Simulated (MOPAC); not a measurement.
**AM1 run of CHClGeNO (SMILES O=C=[N][GeH][Cl])**

Aim: the vertical ionisation energy of CHClGeNO at AM1, from 2 runs. 

The results are computed with MOPAC 23.2.5.

14 further runs of the same task are left out: 1 that didn't finish, 13 set aside as unsound or not needed.

## 1. The molecule

CHClGeNO has 6 atoms, charge 0, and is taken as a doublet. SMILES: `O=C=[N][GeH][Cl]`. The shape was relaxed beforehand at AM1. This is one conformer, not always the lowest.

Bond lengths: O1–C2 1.208 Å, C2–N3 1.201 Å, N3–Ge4 1.774 Å, Ge4–Cl5 2.117 Å, Ge4–H6 1.544 Å. Angles: O1–C2–N3 178.1°, C2–N3–Ge4 174.0°, N3–Ge4–Cl5 107.8°, N3–Ge4–H6 114.1°, Cl5–Ge4–H6 113.1°.

## 2. Vibrational wavenumbers at AM1

input.mop reads:

```
am1 force thermo(298,398,100) aux(precision=9) threads=1

O=C=[N][GeH][Cl]
O     -0.268990 1    -1.870910 1    -2.274150 1
C     -0.247359 1    -1.047474 1    -1.390952 1
N     -0.265354 1    -0.233891 1    -0.508089 1
Ge    -0.113149 1     1.002171 1     0.755176 1
Cl     1.933623 1     1.147704 1     1.274941 1
H     -1.032735 1     0.774682 1     1.974229 1
```

On the command line:

```bash
$ mopac input.mop
```

input.out, cut to the lines that bear on the results:

```text
MOPAC v23.2.5
AM1 CALCULATION RESULTS
[...]
           Empirical Formula: C H N O Ge Cl  =     6 atoms
      MOLECULAR POINT GROUP   :   C1
[...]
 DIPOLE           X         Y         Z       TOTAL
 POINT-CHG.     3.524     2.420    -1.662     4.587
 HYBRID        -1.276    -0.312     1.027     1.667
 SUM            2.249     2.109    -0.635     3.147
          GRADIENT NORM =   0.04594
[...]
          ZERO POINT ENERGY      13.226 KCAL/MOL
[...]
 FREQUENCY            45.81         C 2 -- Ge4         +31.0% (606.5%)     10.6%
[...]
 FREQUENCY            78.49         N 3 -- Ge4         +38.0% (214.0%)      0.1%
[...]
 FREQUENCY           578.90         Ge4 -- H 6         +91.9% ( 97.3%)      0.1%
[...]
 FREQUENCY          1594.03         N 3 -- Ge4         +37.2% ( 75.4%)     99.4%
[...]
 FREQUENCY          1898.80         Ge4 -- H 6         +99.9% (100.0%)    100.0%
[...]
 FREQUENCY          2547.58         C 2 -- N 3         +39.5% ( 90.9%)    100.0%
[...]
   TEMP. (K)   PARTITION FUNCTION   H.O.F.    ENTHALPY  HEAT CAPACITY ENTROPY
                                   KCAL/MOL   CAL/MOLE    CAL/K/MOL  CAL/K/MOL
 298.00  VIB.     0.5014D+02                  2282.5164    13.5962    15.4390
         ROT.     0.3109D+06                   888.2803     2.9808    28.1133
         INT.     0.1559D+08                  3170.7967    16.5770    43.5523
         TRA.     0.1795D+28                  1480.4672     4.9680    40.9455
         TOT.                      -43.757    4651.2639    21.5450    84.4978
 298.00  VIB.     0.5014D+02                  2282.5164    13.5962    15.4390
         ROT.     0.3109D+06                   888.2803     2.9808    28.1133
[...]
           FORCE CONSTANT IN CARTESIAN COORDINATES (Millidynes/A)
    ATOM   CHEMICAL       X               Y               Z
   NUMBER   SYMBOL  FORCE CONSTANT  FORCE CONSTANT  FORCE CONSTANT
      1       O       17.526806        0.407409        0.396138
      2       C       32.817977        1.274720        1.251155
      3       N       22.078605        0.392872        0.281346
      4      Ge        4.810880        3.502247        1.291066
      5      Cl        0.307438        2.266003        0.250237
      6       H        0.606208        1.122772        0.669807
[...]
 * JOB ENDED NORMALLY *
[...]
```

Wall time 0.16 s (1 thread of Arm Neoverse N1, shared host).

## 3. The singlet cation: the energy at AM1

input.mop reads:

```
AM1 DISP CHARGE=1 1SCF AUX(PRECISION=6) THREADS=1
energy of CHClGeNO

O     -0.268990 +1    -1.870910 +1    -2.274150 +1
C     -0.247359 +1    -1.047474 +1    -1.390952 +1
N     -0.265354 +1    -0.233891 +1    -0.508089 +1
Ge    -0.113149 +1     1.002171 +1     0.755176 +1
Cl     1.933623 +1     1.147704 +1     1.274941 +1
H     -1.032735 +1     0.774682 +1     1.974229 +1
```

On the command line:

```bash
$ mopac input.mop
```

input.out, cut to the lines that bear on the results:

```text
MOPAC v23.2.5
AM1 CALCULATION RESULTS
[...]
           Empirical Formula: C H N O Ge Cl  =     6 atoms
      MOLECULAR POINT GROUP   :   C1
[...]
     SCF FIELD WAS ACHIEVED
[...]
                              SUM =        162.49413 KCAL/MOL = FINAL HEAT OF FORMATION
          TOTAL ENERGY            =      -1116.87091 EV
          ELECTRONIC ENERGY       =      -2637.28153 EV
          CORE-CORE REPULSION     =       1520.41062 EV
          COSMO AREA              =        131.74 SQUARE ANGSTROMS
          COSMO VOLUME            =        119.19 CUBIC ANGSTROMS
          IONIZATION POTENTIAL    =         16.385014 EV
          HOMO LUMO ENERGIES (EV) =        -16.385 -8.549
          NO. OF FILLED LEVELS    =         13
          MOLECULAR WEIGHT        =        151.0680         POINT GROUP:  C1
[...]
                             CARTESIAN COORDINATES
   1    O       -0.268990000    -1.870910000    -2.274150000
   2    C       -0.247359000    -1.047474000    -1.390952000
   3    N       -0.265354000    -0.233891000    -0.508089000
   4   Ge       -0.113149000     1.002171000     0.755176000
   5   Cl        1.933623000     1.147704000     1.274941000
   6    H       -1.032735000     0.774682000     1.974229000
           Empirical Formula: C H N O Ge Cl  =     6 atoms
      MOLECULAR POINT GROUP   :   C1
[...]
              NET ATOMIC CHARGES AND DIPOLE CONTRIBUTIONS
  ATOM NO.   TYPE          CHARGE      No. of ELECS.   s-Pop       p-Pop
    1          O          -0.086953        6.0870     1.91499     4.17197
    2          C           0.476028        3.5240     1.19502     2.32895
    3          N          -0.729561        5.7296     1.55175     4.17781
    4         Ge           1.593491        2.4065     0.89113     1.51538
    5         Cl          -0.234766        7.2348     1.98512     5.24964
    6          H          -0.018239        1.0182     1.01824
 DIPOLE           X         Y         Z       TOTAL
 POINT-CHG.    -4.015     3.339     2.390     5.743
 HYBRID         0.227    -0.017    -1.392     1.411
 SUM           -3.788     3.322     0.998     5.136
[...]
 * JOB ENDED NORMALLY *
[...]
```

It took 0.04 s on 1 thread of Arm Neoverse N1, shared host.

## 4. Summary of results

Level: AM1.

| quantity | value |
| --- | --- |
| run 2, AM1: heat of formation | -43.8 kcal/mol |
| run 2, AM1: lowest harmonic wavenumber | 46 cm⁻¹ |
| run 2, AM1: highest harmonic wavenumber | 2548 cm⁻¹ |
| run 2, AM1: zero-point energy | 55.3 kJ/mol |
| singlet cation: total energy | -41.04425 Eh |
| singlet cation: HOMO energy | -16.39 eV |
| singlet cation: LUMO energy | -8.55 eV |
| singlet cation: HOMO–LUMO gap | 7.84 eV |
| singlet cation: heat of formation | 162.5 kcal/mol |
| vertical ionisation energy (to the singlet cation) | 8.944 eV |

**Reading.** Removing an electron at fixed nuclei costs 8.94 eV (206 kcal/mol). Only the singlet of the ionised species was computed; a triplet could lie lower. All 12 modes (run 2, AM1) are real, so the shape is a minimum at this level.
